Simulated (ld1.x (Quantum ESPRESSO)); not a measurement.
# How the radius of the local potential shapes an ultrasoft potential for Ge

Aim: generate and test one potential in full, then change the radius of the local potential and see what happens to hardness, ghosts and transferability.

Method: ld1.x (Quantum ESPRESSO) 7.5, revPBE, scalar-relativistic.

**1. Starting point**

The settings as typed:

- element: germanium (Ge, Z = 32)
- type: ultrasoft
- frozen core: [Ar] 3d10
- valence charge: 4
- reference configuration: 4s2 4p1 (charge +1)
- partial waves: 4s (bound): rcut 1.55, rcutus 1.85 bohr; 4s channel at 0.2 Ry: rcut 1.55, rcutus 1.85 bohr; 4p (bound): rcut 1.85, rcutus 2.05 bohr; 4p channel at 0.5 Ry: rcut 1.85, rcutus 2.05 bohr; 4d channel at 0.4 Ry: rcut 1.60, rcutus 1.75 bohr
- local potential: all-electron potential smoothed inside 1.20 bohr (lloc = -1)
- core correction: Bessel-smoothed model core, default radius (core density twice the valence density)
- augmentation charge: PSQ, radius 1.40 bohr

The nodes and maxima of the atom's own shells, from an earlier all-electron run, set the scale for the radii.

All-electron outer shells of the reference configuration (revPBE, scalar-relativistic, ld1.x):

```
shell  level (eV)  outermost node (bohr)  outermost maximum (bohr)
   3d      -38.26                      –                      0.50
   4s      -19.78                   0.77                      1.71
   4p      -11.18                   0.82                      2.08
   4d       -3.05                   1.05                      4.47
```

**2. The first potential**

Ge.in

```
 &input
   title='Ge', zed=32., rel=1, dft='REVPBE', iswitch=3,
   config='[Ar] 3d10 4s2 4p1 4d-2',
   nld=3, rlderiv=2.25, eminld=-3.0, emaxld=5.0, deld=0.02
 /
 &inputp
   pseudotype=3, tm=.true., lloc=-1, rcloc=1.20,
   nlcc=.true., new_core_ps=.true.,
   which_augfun='PSQ', rmatch_augfun=1.40,
   file_pseudopw='Ge.UPF', file_wfcaegen='ae.wfc', file_wfcncgen='nc.wfc', file_beta='beta', file_chi='chi', file_wfcusgen='us.wfc'
 /
5
4S  1  0   2.00   0.00  1.55  1.85  0.0
4S  1  0   0.00   0.20  1.55  1.85  0.0
4P  2  1   1.00   0.00  1.85  2.05  0.0
4P  2  1   0.00   0.50  1.85  2.05  0.0
4D  3  2  -2.00   0.40  1.60  1.75  0.0
 &test
   configts(1)='4s2 4p1'
 /
```

The run is started by

```sh
$ ld1.x < Ge.in > Ge.out
```

What the program wrote to Ge.out (without the banner and most projector matrices):

```text
     Program LD1 v.7.5

     !!!!!!!!!!!!!!!!!!! WARNING !!!!!!!!!!!!!!!!!!!!!!!
     Message from routine ld1_readin:
     US requires at least two energies per channel 4D
     !!!!!!!!!!!!!!!!!!!!!!!!!!!!!!!!!!!!!!!!!!!!!!!!!!!
     --------------------------- All-electron run ----------------------------

     Ge
     scalar relativistic calculation

     atomic number is 32.00
     dft =REVPBE   lsd =0 sic =0 latt =0  beta=0.20 tr2=1.0E-14
     Exchange-correlation= REVPBE
                           (   1   4   4   4   0   0   0)
     mesh =1207 r(mesh) = 100.41023 a.u. xmin = -7.00 dx = 0.01250
     1 Ry =  13.60569312 eV, c = 137.03599908

     n l     nl                  e(Ry)          e(Ha)          e(eV)
     1 0     1S 1( 2.00)      -806.3555      -403.1778    -10971.0260
     2 0     2S 1( 2.00)      -101.4972       -50.7486     -1380.9399
     2 1     2P 1( 6.00)       -88.7598       -44.3799     -1207.6391
     3 0     3S 1( 2.00)       -13.0514        -6.5257      -177.5729
     3 1     3P 1( 6.00)        -9.1609        -4.5804      -124.6399
     3 2     3D 1(10.00)        -2.8122        -1.4061       -38.2619
     4 0     4S 1( 2.00)        -1.4536        -0.7268       -19.7769
     4 1     4P 1( 1.00)        -0.8214        -0.4107       -11.1756

     final scf error:  5.6E-15 reached in  36 iterations

     Etot =   -4197.448524 Ry,   -2098.724262 Ha,  -57109.196512 eV

     Ekin =    4273.539531 Ry,    2136.769766 Ha,   58144.467412 eV
     Encl =  -10095.736074 Ry,   -5047.868037 Ha, -137359.486870 eV
     Eh   =    1783.639743 Ry,     891.819871 Ha,   24267.654979 eV
     Exc  =    -158.891724 Ry,     -79.445862 Ha,   -2161.832033 eV

     normalization and overlap integrals

     s(1S/1S) =  1.000000  <r> =   0.0470  <r2> =    0.0030  r(max) =   0.0309
     s(2S/2S) =  1.000000  <r> =   0.2100  <r2> =    0.0520  r(max) =   0.1754
     s(2P/2P) =  1.000000  <r> =   0.1837  <r2> =    0.0414  r(max) =   0.1418
     s(3S/3S) =  1.000000  <r> =   0.6241  <r2> =    0.4493  r(max) =   0.5402
     s(3P/3P) =  1.000000  <r> =   0.6469  <r2> =    0.4927  r(max) =   0.5402
     s(3D/3D) =  1.000000  <r> =   0.7346  <r2> =    0.6915  r(max) =   0.5012
     s(4S/4S) =  1.000000  <r> =   2.0316  <r2> =    4.7302  r(max) =   1.7062
     s(4P/4P) =  1.000000  <r> =   2.5592  <r2> =    7.6181  r(max) =   2.0839

     ------------------------ End of All-electron run ------------------------

     --------------------- Generating US pseudopotential ---------------------

      Generating local potential from pseudized AE potential:
      Matching radius rcloc =   1.2000

      Local pseudo, rcloc= 1.202 Estimated cut-off energy=    16.72 Ry

      Computing core charge for nlcc:

       r > 1.40 : true rho core
      Core charge pseudized with two Bessel functions
      Integrated core pseudo-charge :   8.54
      Wfc-us  4S rcutus= 1.839  Estimated cut-off energy=    13.45 Ry
      Wfc-us  4S rcutus= 1.839  Estimated cut-off energy=    16.76 Ry
      Wfc-us  4P rcutus= 2.032  Estimated cut-off energy=    18.02 Ry
      Wfc-us  4P rcutus= 2.032  Estimated cut-off energy=    20.65 Ry
      Wfc-us  4D rcutus= 1.749  Estimated cut-off energy=    33.65 Ry

     Q pseudized with Bessel functions
     Expected ecutrho=     199.3649 due to l1=  2   l2=  2

     ------------------- End of pseudopotential generation -------------------

     [... the all-electron block is printed once more ...]


     Computing logarithmic derivative in   2.26038
     Computing logarithmic derivative in   2.26038
     Computing the partial wave expansion
     R is outside the sphere for l=    0 j= 0.00
     R is outside the sphere for l=    0 j= 0.00
     R is outside the sphere for l=    1 j= 0.00
     R is outside the sphere for l=    1 j= 0.00
     R is outside the sphere for l=    2 j= 0.00

     ---------------------- Testing the pseudopotential ----------------------

     Ge
     scalar relativistic calculation

     atomic number is 32.00   valence charge is  4.00
     dft =REVPBE   lsd =0 sic =0 latt =0  beta=0.20 tr2=1.0E-14
     mesh =1207 r(mesh) = 100.41023 xmin = -7.00 dx = 0.01250

     n l     nl             e AE (Ry)        e PS (Ry)    De AE-PS (Ry)
     1 0     4S   1( 2.00)       -1.45358       -1.45358        0.00000
     2 1     4P   1( 1.00)       -0.82139       -0.82139        0.00000

     eps = 5.1E-16  iter =  3

     Etot =   -4197.448524 Ry,   -2098.724262 Ha,  -57109.196512 eV
     Etotps =   -21.336061 Ry,     -10.668031 Ha,    -290.291902 eV

     Ekin =       2.194889 Ry,       1.097444 Ha,      29.862985 eV
     Encl =     -13.709948 Ry,      -6.854974 Ha,    -186.533351 eV
     Ehrt =       3.690435 Ry,       1.845217 Ha,      50.210922 eV
     Ecxc =     -16.342197 Ry,      -8.171098 Ha,    -222.346914 eV
     (Ecc =     -14.217297 Ry,      -7.108648 Ha,    -193.436179 eV)
     Epseu=       2.830760 Ry,       1.415380 Ha,      38.514456 eV

     ---------------------- End of pseudopotential test ----------------------
```

Run time: 1.2 s. Hardware: 1 thread, shared host. This counts the later configuration tests of the new file too.

All-electron and pseudo partial waves u(r) = r·R(r), from the program's wave files:

```csv
r (bohr),4p AE,4p PS,4s AE,4s PS
0.103,0.1680,0.0055,0.1713,0.0679
0.205,0.0409,0.0216,0.1265,0.1348
0.308,-0.1589,0.0480,-0.1652,0.2018
0.410,-0.2665,0.0829,-0.3392,0.2673
0.513,-0.2729,0.1256,-0.3478,0.3320
0.615,-0.2104,0.1735,-0.2432,0.3943
0.718,-0.1106,0.2259,-0.0828,0.4549
0.820,0.0020,0.2798,0.0902,0.5119
0.923,0.1161,0.3345,0.2558,0.5659
1.025,0.2218,0.3874,0.3992,0.6150
1.128,0.3177,0.4382,0.5190,0.6595
1.230,0.4002,0.4848,0.6123,0.6978
1.332,0.4703,0.5269,0.6822,0.7296
1.435,0.5290,0.5644,0.7316,0.7545
1.538,0.5763,0.5967,0.7626,0.7717
1.640,0.6129,0.6233,0.7781,0.7806
1.743,0.6405,0.6448,0.7809,0.7812
1.845,0.6595,0.6607,0.7733,0.7733
1.948,0.6712,0.6714,0.7572,0.7572
2.050,0.6763,0.6763,0.7347,0.7347
2.153,0.6757,0.6757,0.7069,0.7069
2.255,0.6703,0.6703,0.6758,0.6758
2.358,0.6606,0.6606,0.6419,0.6419
2.460,0.6476,0.6476,0.6068,0.6068
2.562,0.6317,0.6317,0.5710,0.5710
2.665,0.6134,0.6134,0.5347,0.5347
```

**3. Configuration tests**

Ge.test.in

```
 &input
   title='Ge', zed=32., rel=1, dft='REVPBE', iswitch=2,
   config='[Ar] 3d10 4s2 4p1 4d-2'
 /
 &test
   file_pseudo='Ge.UPF', nconf=8,
   configts(1)='4s2 4p1',
   configts(2)='4s2 4p2',
   configts(3)='4s2 4p0',
   configts(4)='4s1 4p0',
   configts(5)='4s1 4p3',
   configts(6)='4s2 4p1.5',
   configts(7)='4s2 4p2.3',
   configts(8)='4s1 4p2'
 /
```

The run is started by

```sh
$ ld1.x < Ge.test.in > Ge.test.out
```

Ge.test.out, the pseudopotential blocks:

```text
     ---------------------- Testing the pseudopotential ----------------------

     Ge
     scalar relativistic calculation

     atomic number is 32.00   valence charge is  4.00
     dft =REVPBE   lsd =0 sic =0 latt =0  beta=0.20 tr2=1.0E-14
     mesh =1207 r(mesh) = 100.41023 xmin = -7.00 dx = 0.01250

     n l     nl             e AE (Ry)        e PS (Ry)    De AE-PS (Ry)
     1 0     4S   1( 2.00)       -1.45358       -1.45358        0.00000
     2 1     4P   1( 1.00)       -0.82139       -0.82139        0.00000

     eps = 5.1E-16  iter =  3

     Etot =   -4197.448524 Ry,   -2098.724262 Ha,  -57109.196512 eV
     Etotps =   -21.336061 Ry,     -10.668031 Ha,    -290.291902 eV

     Ekin =       2.194889 Ry,       1.097444 Ha,      29.862985 eV
     Encl =     -13.709948 Ry,      -6.854974 Ha,    -186.533351 eV
     Ehrt =       3.690435 Ry,       1.845217 Ha,      50.210922 eV
     Ecxc =     -16.342197 Ry,      -8.171098 Ha,    -222.346914 eV
     (Ecc =     -14.217297 Ry,      -7.108648 Ha,    -193.436179 eV)
     Epseu=       2.830760 Ry,       1.415380 Ha,      38.514456 eV

     ---------------------- End of pseudopotential test ----------------------

     ---------------------- Testing the pseudopotential ----------------------

     Ge
     [...]
     n l     nl             e AE (Ry)        e PS (Ry)    De AE-PS (Ry)
     1 0     4S   1( 2.00)       -0.85751       -0.85610       -0.00141
     2 1     4P   1( 2.00)       -0.28304       -0.28261       -0.00043

     eps = 7.3E-15  iter =  9

     Etot =   -4197.991708 Ry,   -2098.995854 Ha,  -57116.586916 eV
     Etotps =   -21.878916 Ry,     -10.939458 Ha,    -297.677822 eV
     dEtot_ae =      -0.543185 Ry
     dEtot_ps =      -0.542855 Ry,   Delta E=      -0.000330 Ry

     [...]
     ---------------------- End of pseudopotential test ----------------------

     ---------------------- Testing the pseudopotential ----------------------

     Ge
     [...]
     n l     nl             e AE (Ry)        e PS (Ry)    De AE-PS (Ry)
     1 0     4S   1( 2.00)       -2.14018       -2.14670        0.00652  !
     2 1     4P   1( 0.00)       -1.44754       -1.45195        0.00441

     eps = 3.0E-15  iter =  7

     Etot =   -4196.320195 Ry,   -2098.160097 Ha,  -57093.844817 eV
     Etotps =   -20.205864 Ry,     -10.102932 Ha,    -274.914787 eV
     dEtot_ae =       1.128329 Ry
     dEtot_ps =       1.130197 Ry,   Delta E=      -0.001868 Ry

     [...]
     ---------------------- End of pseudopotential test ----------------------

     ---------------------- Testing the pseudopotential ----------------------

     Ge
     [...]
     n l     nl             e AE (Ry)        e PS (Ry)    De AE-PS (Ry)
     1 0     4S   1( 1.00)       -2.95656       -2.98318        0.02662  !
     2 1     4P   1( 0.00)       -2.19564       -2.21544        0.01981  !

     eps = 8.9E-15  iter =  6

     Etot =   -4193.776057 Ry,   -2096.888028 Ha,  -57059.230058 eV
     Etotps =   -17.645761 Ry,      -8.822881 Ha,    -240.082811 eV
     dEtot_ae =       3.672467 Ry
     dEtot_ps =       3.690300 Ry,   Delta E=      -0.017833 Ry

     [...]
     ---------------------- End of pseudopotential test ----------------------

     ---------------------- Testing the pseudopotential ----------------------

     Ge
     [...]
     n l     nl             e AE (Ry)        e PS (Ry)    De AE-PS (Ry)
     1 0     4S   1( 1.00)       -0.92713       -0.92793        0.00080
     2 1     4P   1( 3.00)       -0.33406       -0.33412        0.00006

     eps = 4.6E-16  iter =  9

     Etot =   -4197.407752 Ry,   -2098.703876 Ha,  -57108.641782 eV
     Etotps =   -21.295028 Ry,     -10.647514 Ha,    -289.733614 eV
     dEtot_ae =       0.040772 Ry
     dEtot_ps =       0.041033 Ry,   Delta E=      -0.000262 Ry

     [...]
     ---------------------- End of pseudopotential test ----------------------

     ---------------------- Testing the pseudopotential ----------------------

     Ge
     [...]
     n l     nl             e AE (Ry)        e PS (Ry)    De AE-PS (Ry)
     1 0     4S   1( 2.00)       -1.14141       -1.14028       -0.00113
     2 1     4P   1( 1.50)       -0.53880       -0.53830       -0.00050

     eps = 9.1E-15  iter =  8

     Etot =   -4197.787536 Ry,   -2098.893768 Ha,  -57113.809008 eV
     Etotps =   -21.674967 Ry,     -10.837483 Ha,    -294.902946 eV
     dEtot_ae =      -0.339012 Ry
     dEtot_ps =      -0.338906 Ry,   Delta E=      -0.000107 Ry

     [...]
     ---------------------- End of pseudopotential test ----------------------

     ---------------------- Testing the pseudopotential ----------------------

     Ge
     [...]
     n l     nl             e AE (Ry)        e PS (Ry)    De AE-PS (Ry)
     1 0     4S   1( 2.00)       -0.70500       -0.70367       -0.00133
     2 1     4P   1( 2.30)       -0.14605       -0.14578       -0.00026

     eps = 8.4E-15  iter = 14

     Etot =   -4198.055711 Ry,   -2099.027856 Ha,  -57117.457723 eV
     Etotps =   -21.942817 Ry,     -10.971409 Ha,    -298.547235 eV
     dEtot_ae =      -0.607188 Ry
     dEtot_ps =      -0.606756 Ry,   Delta E=      -0.000432 Ry

     [...]
     ---------------------- End of pseudopotential test ----------------------

     ---------------------- Testing the pseudopotential ----------------------

     Ge
     [...]
     n l     nl             e AE (Ry)        e PS (Ry)    De AE-PS (Ry)
     1 0     4S   1( 1.00)       -1.52504       -1.52836        0.00332
     2 1     4P   1( 2.00)       -0.87928       -0.88082        0.00154

     eps = 8.5E-16  iter =  7

     Etot =   -4196.809426 Ry,   -2098.404713 Ha,  -57100.501144 eV
     Etotps =   -20.696029 Ry,     -10.348014 Ha,    -281.583815 eV
     dEtot_ae =       0.639098 Ry
     dEtot_ps =       0.640033 Ry,   Delta E=      -0.000935 Ry

     [...]
     ---------------------- End of pseudopotential test ----------------------
```

The tests as a table, with energies relative to 4s2 4p1.

| valence configuration | charge | ΔE all-electron (eV) | error AE − PS (meV) |
| --- | --- | --- | --- |
| 4s2 4p2 | 0 | -7.390 | -4.5 |
| 4s2 4p0 | +2 | 15.352 | -25 |
| 4s1 4p0 | +3 | 49.966 | -243 |
| 4s1 4p3 | 0 | 0.555 | -3.6 |
| 4s2 4p1.5 | +0.5 | -4.612 | -1.5 |
| 4s2 4p2.3 | -0.3 | -8.261 | -5.9 |
| 4s1 4p2 | +1 | 8.695 | -13 |

(Part 1 of 2 ends here.)
